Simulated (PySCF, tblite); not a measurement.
# C5H14BOP: geometry, infrared bands and NMR shifts

Wanted: the infrared bands and NMR shifts of C5H14BOP (`[BH3-][P+]1(C)CCOCC1`), by calculation.

The runs use tblite 0.8.0 and PySCF 2.14.0, with density-fitted response routines of our own; the level of theory stands in each step. All values are computed, except where a source is named. Atoms are numbered from 0 throughout.

## 1. The starting structure

22 atoms, charge 0, multiplicity 1; geometry from: force field or distance geometry start.

Bonds of the start (Å): B0–P1 1.90, P1–C2 1.83, P1–C3 1.81, C3–C4 1.54, C4–O5 1.42, O5–C6 1.42, C6–C7 1.53, C7–P1 1.81, B0–H8 1.19, B0–H9 1.19, B0–H10 1.18, C2–H11 1.12, C2–H12 1.10, C2–H13 1.11, C3–H14 1.10, C3–H15 1.11, C4–H16 1.11, C4–H17 1.11, C6–H18 1.11, C6–H19 1.12, C7–H20 1.11, C7–H21 1.11.

## 2. Geometry optimisation with GFN2-xTB

The job: settings as JSON, then the geometry in Å.

```
{"job": {"kind": "relax", "xc": "GFN2-xTB", "basis": "xTB"}, "charge": 0, "multiplicity": 1}
B      2.300600     0.182200    -1.051400
P      0.683500     0.090200    -0.057600
C      1.056600     0.327600     1.718100
C     -0.510900     1.326400    -0.628500
C     -1.909900     0.916100    -0.137800
O     -2.269800    -0.370100    -0.626300
C     -1.603500    -1.382600     0.109900
C     -0.130200    -1.503200    -0.298100
H      2.053300     0.019900    -2.203800
H      2.785900     1.254500    -0.891100
H      3.040600    -0.663100    -0.681800
H      0.104100     0.269700     2.302500
H      1.741800    -0.454900     2.072900
H      1.515200     1.327400     1.859600
H     -0.497400     1.361600    -1.728100
H     -0.240200     2.320000    -0.209700
H     -1.987500     0.995800     0.966700
H     -2.635400     1.644700    -0.557700
H     -2.105600    -2.348300    -0.102100
H     -1.689000    -1.233000     1.219900
H     -0.083600    -1.771600    -1.373900
H      0.371100    -2.290000     0.297500
```

Run with:

```
OMP_NUM_THREADS=1 python probes_run.py task.json out
```

One launch serves the whole session: the jobs run in the order shown.

Standard output:

```text
step      E/eV     max force
  0    -698.14971    2.900
  1    -698.34351    1.135
  2    -698.42538    0.851
  3    -698.46455    0.540
  4    -698.49203    0.277
  5    -698.50069    0.161
  6    -698.50558    0.149
  7    -698.51012    0.156
  8    -698.51447    0.204
  9    -698.51827    0.160
 10    -698.52155    0.129
 11    -698.52401    0.106
 12    -698.52578    0.092
 13    -698.52737    0.083
 14    -698.52906    0.091
 15    -698.53068    0.102
 16    -698.53183    0.075
 17    -698.53253    0.074
 18    -698.53309    0.050
 19    -698.53373    0.076
 20    -698.53442    0.074
 21    -698.53502    0.057
 22    -698.53550    0.050
 23    -698.53596    0.053
 24    -698.53653    0.064
 25    -698.53727    0.066
 26    -698.53812    0.082
 27    -698.53886    0.062
 28    -698.53940    0.050
 29    -698.53979    0.041
 30    -698.54012    0.051
 31    -698.54039    0.039
 32    -698.54060    0.030
 33    -698.54079    0.027
 34    -698.54097    0.041
 35    -698.54112    0.036
 36    -698.54123    0.024
 37    -698.54134    0.026
 38    -698.54148    0.045
 39    -698.54167    0.060
 40    -698.54186    0.048
 41    -698.54200    0.026
 42    -698.54212    0.027
 43    -698.54226    0.046
 44    -698.54244    0.057
 45    -698.54260    0.041
 46    -698.54273    0.024
 47    -698.54283    0.021
 48    -698.54296    0.041
 49    -698.54309    0.041
 50    -698.54318    0.020
 51    -698.54322    0.015
 52    -698.54325    0.016
 53    -698.54329    0.023
 54    -698.54333    0.021
 55    -698.54337    0.014
 56    -698.54340    0.015
 57    -698.54345    0.017
 58    -698.54348    0.015
 59    -698.54350    0.009
```

Along the way: (not every step is listed)

| step | energy from step 0 (eV) | largest force (eV/Å) |
| --- | --- | --- |
| 0 | 0.0000 | 2.8999 |
| 1 | -0.1938 | 1.1350 |
| 2 | -0.2757 | 0.8514 |
| 3 | -0.3148 | 0.5399 |
| 4 | -0.3423 | 0.2768 |
| 5 | -0.3510 | 0.1611 |
| 6 | -0.3559 | 0.1492 |
| 7 | -0.3604 | 0.1561 |
| 8 | -0.3648 | 0.2039 |
| 12 | -0.3761 | 0.0922 |
| 16 | -0.3821 | 0.0749 |
| 20 | -0.3847 | 0.0745 |
| 24 | -0.3868 | 0.0639 |
| 28 | -0.3897 | 0.0500 |
| 32 | -0.3909 | 0.0303 |
| 36 | -0.3915 | 0.0235 |
| 40 | -0.3922 | 0.0478 |
| 44 | -0.3927 | 0.0572 |
| 48 | -0.3932 | 0.0406 |
| 52 | -0.3935 | 0.0163 |
| 54 | -0.3936 | 0.0206 |
| 55 | -0.3937 | 0.0137 |
| 56 | -0.3937 | 0.0147 |
| 57 | -0.3937 | 0.0165 |
| 58 | -0.3938 | 0.0146 |
| 59 | -0.3938 | 0.0094 |

Close pairs (by a distance rule), those that changed most:

| bond | before (Å) | after (Å) | change (Å) |
| --- | --- | --- | --- |
| P1–C7 | 1.805 | 1.845 | +0.040 |
| P1–C3 | 1.811 | 1.845 | +0.034 |
| C2–H11 | 1.119 | 1.088 | -0.031 |
| C6–H19 | 1.123 | 1.101 | -0.022 |
| C2–H13 | 1.109 | 1.089 | -0.020 |
| C3–H15 | 1.112 | 1.092 | -0.020 |
| C4–H17 | 1.111 | 1.094 | -0.017 |
| C7–H20 | 1.110 | 1.093 | -0.017 |

The next job starts from the end point, and lists it.

## 3. Infrared spectrum with GFN2-xTB

The job: settings as JSON, then the geometry in Å.

```
{"job": {"kind": "ir", "xc": "GFN2-xTB", "basis": "xTB"}, "charge": 0, "multiplicity": 1}
B      2.441906     0.198217    -1.116936
P      0.806799     0.093645    -0.124442
C      0.927079     0.313692     1.697291
C     -0.507728     1.287839    -0.624709
C     -1.894708     0.934691    -0.086724
O     -2.320298    -0.355908    -0.449795
C     -1.588728    -1.383398     0.172839
C     -0.142553    -1.477063    -0.314756
H      2.122029     0.029053    -2.252870
H      2.868816     1.289928    -0.899914
H      3.127918    -0.673393    -0.680039
H     -0.032601     0.244979     2.204904
H      1.598818    -0.450452     2.085580
H      1.371011     1.289195     1.890236
H     -0.526729     1.277560    -1.717668
H     -0.217300     2.289141    -0.299428
H     -1.918967     1.042215     1.009137
H     -2.639242     1.612851    -0.513899
H     -2.122339    -2.305630    -0.075282
H     -1.616570    -1.252589     1.266083
H     -0.131969    -1.710194    -1.382735
H      0.384944    -2.274995     0.212279
```

Standard output:

```text
mode    cm-1     km/mol
  1     102.4      9.94
  2     106.1      2.75
  3     119.8      3.35
  4     163.9      0.01
  5     164.5      0.75
  6     185.4      1.09
  7     232.1      1.82
  8     251.2      0.04
  9     317.2      6.21
 10     382.1      4.16
 11     405.2      1.21
 12     524.2     11.72
 13     565.1      2.79
 14     686.4     19.10
 15     693.6     20.26
 16     726.6     27.94
 17     732.1      1.49
 18     768.3     29.08
 19     772.8      0.23
 20     846.7     18.13
 21     869.2     26.89
 22     871.4     68.60
 23     912.5     41.25
 24     968.3     13.25
 25     976.9     32.65
 26    1016.1     41.87
 27    1047.0     57.85
 28    1088.3    178.81
 29    1094.3     22.53
 30    1135.3     17.65
 31    1144.8      9.97
 32    1182.5     27.33
 33    1210.7     36.35
 34    1212.0     39.63
 35    1240.1     20.84
 36    1265.1      0.04
 37    1291.2     10.29
 38    1313.3      6.29
 39    1328.0      5.56
 40    1340.7     27.55
 41    1415.8      6.98
 42    1419.0      2.66
 43    1428.3      0.77
 44    1441.7      5.51
 45    1465.8      0.00
 46    1472.3      1.08
 47    2427.7    202.35
 48    2427.9    201.35
 49    2439.8    132.14
 50    2852.8      4.17
 51    2854.7    106.68
 52    2956.8     32.44
 53    2957.1     22.60
 54    2958.5     10.88
 55    2961.8     26.93
 56    2965.4      5.46
 57    2967.7     28.68
 58    3005.2      6.56
 59    3008.2      9.93
 60    3011.1     11.88
```

The strongest bands and the atoms that carry them (share of the mass-weighted mode):

| cm⁻¹ | km/mol | atoms |
| --- | --- | --- |
| 871 | 68.6 | H11 37 %, C2 14 %, H13 10 %, H12 10 % |
| 1016 | 41.9 | H14 12 %, H20 12 % |
| 1047 | 57.9 | C4 21 %, C6 21 % |
| 1088 | 178.8 | H8 28 %, H10 27 %, H9 27 %, B0 16 % |
| 2428 | 202.3 | H10 46 %, H9 44 % |
| 2428 | 201.3 | H8 65 %, H9 13 %, H10 12 % |
| 2440 | 132.1 | H9 36 %, H10 35 %, H8 28 % |
| 2855 | 106.7 | H16 47 %, H19 46 % |

## 4. NMR shieldings: PBE0/pcSseg-1

Settings changed since step 3:

```diff
@@ -1,2 +1,2 @@
-{"job": {"kind": "ir", "xc": "GFN2-xTB", "basis": "xTB"}, "charge": 0, "multiplicity": 1}
+{"job": {"kind": "nmr", "xc": "PBE0", "basis": "pcSseg-1"}, "charge": 0, "multiplicity": 1}
 B      2.441906     0.198217    -1.116936
```

With the program's defaults for keys left out, this is: GIAO PBE0/pcSseg-1 NMR shielding, non-relativistic, gas phase.

Standard output:

```text
coarse grid: 17912 points
cycle   1  E = -639.6748854871  dE =  8.934e-01  |g| = 6.758e-01  |ddm| = 4.015e+00
cycle   2  E = -639.6347001378  dE =  4.019e-02  |g| = 8.484e-01  |ddm| = 1.618e+00
cycle   3  E = -639.7812280609  dE = -1.465e-01  |g| = 1.379e-01  |ddm| = 9.710e-01
cycle   4  E = -639.7848924318  dE = -3.664e-03  |g| = 2.749e-02  |ddm| = 1.344e-01
cycle   5  E = -639.7850688209  dE = -1.764e-04  |g| = 5.020e-03  |ddm| = 2.884e-02
cycle   6  E = -639.7850737560  dE = -4.935e-06  |g| = 1.789e-03  |ddm| = 7.026e-03
final grid: 165592 points
cycle   7  E = -639.8448591784  dE = -5.684e-05  |g| = 1.348e-02  |ddm| = 4.058e-02
cycle   8  E = -639.8448289963  dE =  3.018e-05  |g| = 1.863e-02  |ddm| = 2.211e-02
cycle   9  E = -639.8448972035  dE = -6.821e-05  |g| = 1.807e-03  |ddm| = 1.382e-02
cycle  10  E = -639.8448978961  dE = -6.926e-07  |g| = 2.387e-04  |ddm| = 1.900e-03
cycle  11  E = -639.8448979053  dE = -9.207e-09  |g| = 9.692e-05  |ddm| = 3.208e-04
cycle  12  E = -639.8448979078  dE = -2.491e-09  |g| = 2.291e-05  |ddm| = 1.435e-04
cycle  13  E = -639.8448979080  dE = -1.519e-10  |g| = 4.336e-06  |ddm| = 3.412e-05
converged SCF energy = -639.8448979080

GIAO shielding tensors (ppm)
atom      isotropic    diamagn.    paramagn.     s11        s22        s33       span
  0 B      147.652     189.023     -41.371    140.294    144.350    158.310     18.016
  1 P      344.164     967.560    -623.396    306.307    314.987    411.198    104.891
  2 C      179.238     254.659     -75.421    163.673    184.533    189.508     25.834
  3 C      160.110     255.992     -95.882    149.780    163.300    167.251     17.471
  4 C      119.891     245.587    -125.696     92.038    101.178    166.458     74.420
  5 O      286.930     394.959    -108.029    226.065    293.410    341.315    115.250
  6 C      119.872     245.590    -125.718     92.027    101.165    166.423     74.397
  7 C      160.104     255.981     -95.877    149.805    163.306    167.202     17.397
  8 H       31.102      29.700       1.403     27.387     29.680     36.241      8.854
  9 H       31.053      29.461       1.592     27.615     29.329     36.214      8.599
 10 H       31.052      29.459       1.592     27.614     29.328     36.213      8.599
 11 H       29.771      32.541      -2.770     24.183     29.363     35.768     11.585
 12 H       30.698      30.996      -0.298     26.200     27.764     38.129     11.930
 13 H       30.697      30.993      -0.296     26.196     27.765     38.130     11.934
 14 H       29.715      32.591      -2.876     25.222     28.441     35.483     10.260
 15 H       30.556      32.722      -2.166     26.497     28.492     36.679     10.182
 16 H       28.110      30.943      -2.833     23.840     27.935     32.554      8.714
 17 H       27.353      28.480      -1.127     22.040     26.523     33.495     11.455
 18 H       27.351      28.482      -1.130     22.040     26.521     33.493     11.453
 19 H       28.109      30.945      -2.835     23.841     27.932     32.554      8.713
 20 H       29.715      32.591      -2.876     25.221     28.441     35.483     10.262
 21 H       30.557      32.723      -2.166     26.499     28.492     36.680     10.181
```

Run time: 50 s. Hardware: 1 thread of Arm Neoverse V1, shared host; peak memory 0.84 GiB.

Shifts follow as δ = σ(reference) − σ, with reference shieldings (ppm) from runs at the same level and on the same kind of geometry: 1H TMS 31.72, 13C TMS 186.9, 17O H2O 336.1, 31P H3PO4 318.4, 11B BF3·OEt2 100.1. The references are single molecules in the gas phase, so shifts against H2O, NH3 or PH3 are not on the usual liquid scales. Atoms listed in one row are averaged.

| atoms | environment | σ (ppm) | δ (ppm) | δ scaled to CDCl3 |
| --- | --- | --- | --- | --- |
| C4, C6 | sp3 CH2 bonded to O | 119.9 | 67.0 | 63.5 |
| C3, C7 | sp3 CH2 bonded to P | 160.1 | 26.8 | 24.3 |
| C2 | methyl carbon bonded to P | 179.2 | 7.7 | 5.6 |
| H17, H18 | hydrogen on an sp3 CH2 bonded to O | 27.35 | 4.36 | 4.22 |
| H16, H19 | hydrogen on an sp3 CH2 bonded to O | 28.11 | 3.61 | 3.51 |
| H14, H20 | hydrogen on an sp3 CH2 bonded to P | 29.72 | 2.00 | 1.99 |
| H11, H12, H13 | hydrogen on a methyl carbon bonded to P | 30.39 | 1.33 | 1.36 |
| H15, H21 | hydrogen on an sp3 CH2 bonded to P | 30.56 | 1.16 | 1.20 |
| H8, H9, H10 | hydrogen on a boron bonded to P | 31.07 | 0.65 | – |
| B0 | boron bonded to P, 3 H | 147.7 | -47.6 | – |
| P1 | phosphorus bonded to 3 C, B, in a 6-membered ring | 344.2 | -25.8 | – |
| O5 | ether oxygen | 286.9 | 49.1 | – |

The scaled column applies a straight-line fit of computed shieldings to shifts measured in CDCl3 (root-mean-square error 0.16 ppm for H, 1.9 ppm for C).

Charges from the same density, by scheme (e):

| atoms | Mulliken | IAO | Hirshfeld | ESP fit |
| --- | --- | --- | --- | --- |
| B0 | -0.14 | -0.69 | -0.17 | -0.32 |
| P1 | 0.22 | 1.05 | 0.38 | 0.68 |
| C2 | -0.42 | -0.63 | -0.15 | -0.73 |
| C3, C7 | -0.40 | -0.48 | -0.11 | -0.24 |
| C4, C6 | 0.08 | -0.05 | 0.00 | 0.24 |
| O5 | -0.50 | -0.39 | -0.14 | -0.46 |

Mayer bond orders: B0–P1 0.87, P1–C2 0.98, P1–C3 0.94, C3–C4 1.00, C4–O5 0.94, O5–C6 0.94, C6–C7 1.00, C7–P1 0.94.

Ring of atoms P1, C3, C4, O5, C6, C7: NICS(0) -2.2, NICS(1) -1.8, NICS(1)zz 2.7 ppm.

Orbitals, density, ELF and potential are computed afterwards from the orbital file.

Frontier orbitals at PBE0/pcSseg-1, with the share of their density that lies nearest to each atom:

| orbital | energy (eV) | lies on |
| --- | --- | --- |
| HOMO | -7.68 | O5 34 %; P1 11 %; B0 9 % |
| LUMO | 0.75 | H11 15 %; 4 H atoms about 9 % each |

ELF in a plane through or near 8 of the atoms.

Ten even steps from ' ' (0.00) to '@' (1.00):
```
                                                        
                                                        
                                                        
                        ==**++..      --::              
                      --%%@@@@++    **@@@@**            
        --**%%**..    --%%@@@@**..--@@@@@@@@--          
      --@@@@@@@@++    ..++##====****@@@@@@%%..          
      ##@@@@@@@@##::..::**--==::@@----**==              
      ++@@@@@@@@##==**++%%%%##**##==++++::..            
      ..--++**..  %%%%....++++..  ==##++%%%%==..        
      ..--++**....##%%....++++..  ==##++%%##==..        
      ++@@@@@@@@##==**++%%%%##**##==++++::..            
      ##@@@@@@@@%%....::**----::@@==..**==              
      --@@@@@@@@++    ..++##++==****@@@@@@%%..          
        --**%%**..    --%%@@@@**::--@@@@@@@@--          
                      --%%@@@@++    **@@@@**            
                        ==**++..      --::              
                                                        
                                                        
                                                        
```
The map spans 11.4 Å across and 9.8 Å up, centred on the molecule. Atoms in the plane (x, y in Å): B0 (-2.6, 0.0), C3 (0.3, 1.4), O5 (2.3, 0.0), C7 (0.3, -1.4), H9 (-3.1, 1.0), H10 (-3.1, -1.0), H17 (2.3, 2.0), H18 (2.3, -2.0).

On the surface of density 0.002 e/bohr³ the electrostatic potential runs from -1.50 to 1.29 V.

## 5. Outcome

| quantity | value |
| --- | --- |
| strongest single infrared mode (GFN2-xTB) | 2428 cm⁻¹, 202 km/mol |
| zero-point energy (GFN2-xTB) | 113.9 kcal/mol |
| 13C shifts against TMS (PBE0/pcSseg-1, means over atoms taken as alike) | 67.0, 26.8, 7.7 ppm |
| 1H shifts against TMS (PBE0/pcSseg-1, means over atoms taken as alike) | 4.36, 3.61, 2.00, 1.33, 1.16, 0.65 ppm |
| 11B shifts against BF3·OEt2 (PBE0/pcSseg-1) | -47.6 ppm |
| 31P shifts against H3PO4 (PBE0/pcSseg-1) | -25.8 ppm |
| 17O shifts against H2O (PBE0/pcSseg-1) | 49.1 ppm |
| surface potential, least and greatest | -1.50 V and 1.29 V |

The optimisation took 59 steps and gained 0.394 eV; among the bonded pairs, P1–C7 changed most, from 1.805 to 1.845 Å. All 60 modes are real, so the xTB geometry is a minimum. Unscaled tight-binding wavenumbers are off by several per cent, some by more. Its intensities can rank the bands wrongly. At PBE0/pcSseg-1: The largest span, 115 ppm, is at O5, where the paramagnetic term is -108 ppm.
